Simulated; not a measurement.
# TiHg3Sb2: a trial structure relaxed

Aim: relax a trial structure of TiHg3Sb2 and see where it ends.

Method: DFT PBE, scalar-relativistic, plane waves, PAW.

### 1 The starting structure

It takes space group P6/mmm (No. 191, hexagonal). The conventional cell has a = 6.812 Å, b = 6.812 Å, c = 3.731 Å, α = 90.00°, β = 90.00°, γ = 120.00°. Ti (site symmetry 6/mmm) has 2 Ti at 3.73 Å and 12 Hg at 3.88 Å and 6 Sb at 3.93 Å in its first shell of neighbours. Around Hg (site symmetry mmm) lie 4 Sb at 2.71 Å. Sb (site symmetry -6m2) has 6 Hg at 2.71 Å in its first shell of neighbours.

Structure file:

```xyz
6
Lattice="6.8117 0.0000 0.0000 -3.4059 5.8991 0.0000 0.0000 0.0000 3.7313" Properties=species:S:1:pos:R:3 pbc="T T T"
Ti    0.0000    0.0000    0.0000
Hg    3.4059    0.0000    1.8656
Hg    1.7029    2.9496    1.8656
Hg   -1.7029    2.9496    1.8656
Sb    0.0000    3.9328    0.0000
Sb    3.4059    1.9664    0.0000
```

Recipe of the guess: species swapped into a database cell of TbB2Ru3 (P6/mmm, No. 191), with Ti on the Tb sites, Sb on the B sites and Hg on the Ru sites. Its size is a rough estimate.

### 2 The guess as it stands, on a coarse mesh

input.yaml reads:

```yaml
crystal:
  lattice:
    - [6.81173739, 0.0, 0.0]
    - [-3.40586869, 5.89913762, 0.0]
    - [0.0, 0.0, 3.73127021]
  atoms:
    - { symbol: Ti, position: [0.0, 0.0, 0.0] }
    - { symbol: Hg, position: [0.5, 0.0, 0.5] }
    - { symbol: Hg, position: [0.5, 0.5, 0.5] }
    - { symbol: Hg, position: [0.0, 0.5, 0.5] }
    - { symbol: Sb, position: [0.33333333, 0.66666667, 0.0] }
    - { symbol: Sb, position: [0.66666667, 0.33333333, 0.0] }
basis:
  ecutwfc: 420
kpoints:
  mp_grid: { grid: [3, 3, 6] }
hamiltonian:
  xc: pbe
scf:
  occupations: { method: gaussian, width: 0.1 }
  lower_state_search: "off"
output:
  forces: true
  stress: true
  eigenvalues: true
```

Command:

```bash
$ dft run input.yaml --threads 1 --pin off --max-ram 2560MiB --backend cpu --events-out ev --progress --plain --runs-dir out
```

The log of the run (excerpt; [...] marks lines left out):

```text
Warning: RAYON_NUM_THREADS=1 ignored (pool sized by the plan → 1); use --threads N
[...]
Pseudopotentials: kind: paw
Pseudopotential: Ti, paw, valence charge 12, recommended cutoff 420 eV (normal), Ti.paw
Pseudopotential: Hg, paw, valence charge 20, recommended cutoff 420 eV (normal), Hg.paw
Pseudopotential: Sb, paw, valence charge 15, recommended cutoff 420 eV (normal), Sb.paw
Functional definition: PBE
[...]
Crystal: 6 atoms, lattice volume = 149.935 Å³
Basis set: ecut = 420 eV, 2941 PW (Γ), exchange–correlation on 96×96×50 points (8 copies of the dense FFT grid, shifted against one another)
Bands: 62, of which v1, the nominal top of the filled ones, is band 51 counted from 1 (50 counted from 0)
[...]
SCF converged after 8 iterations
Free energy (F): -56902.570461 eV
[...]
E sigma→0 (E₀):  -56902.546959 eV
Entropy (-TS):   -0.047005 eV (-7.834 meV/atom)
Fermi energy:    13.164127 eV
[...]
--- Forces (eV/Å), atoms counted from 1 ---
  atom   1  Ti     0.00000000    -0.00000000     0.00000000
  atom   2  Hg    -0.00000000    -0.00000000     0.00000000
  atom   3  Hg     0.00000000     0.00000000     0.00000000
  atom   4  Hg    -0.00000000     0.00000000     0.00000000
  atom   5  Sb     0.00000000     0.00000000     0.00000000
  atom   6  Sb    -0.00000000     0.00000000     0.00000000
[...]
--- Stress (GPa, compression-positive) ---
       11.490540       0.000000       0.000000
        0.000000      11.490540       0.000000
        0.000000       0.000000      24.342437
  P = ⅓ Tr σ = 15.7745 GPa (157.745 kbar)
--- Band table (eV; the first three rows and the last of 12) ---
[...]
```

Run time: 11 s. Hardware: 1 thread of Arm Neoverse N1, shared host; peak memory 0.45 GiB.

The probe gives pressure 15.8 GPa, largest force 0.00 eV/Å, gap on this mesh none (metal). A guess like this is first relaxed loosely on the coarse mesh.

(Continued in part 2 of 4.)
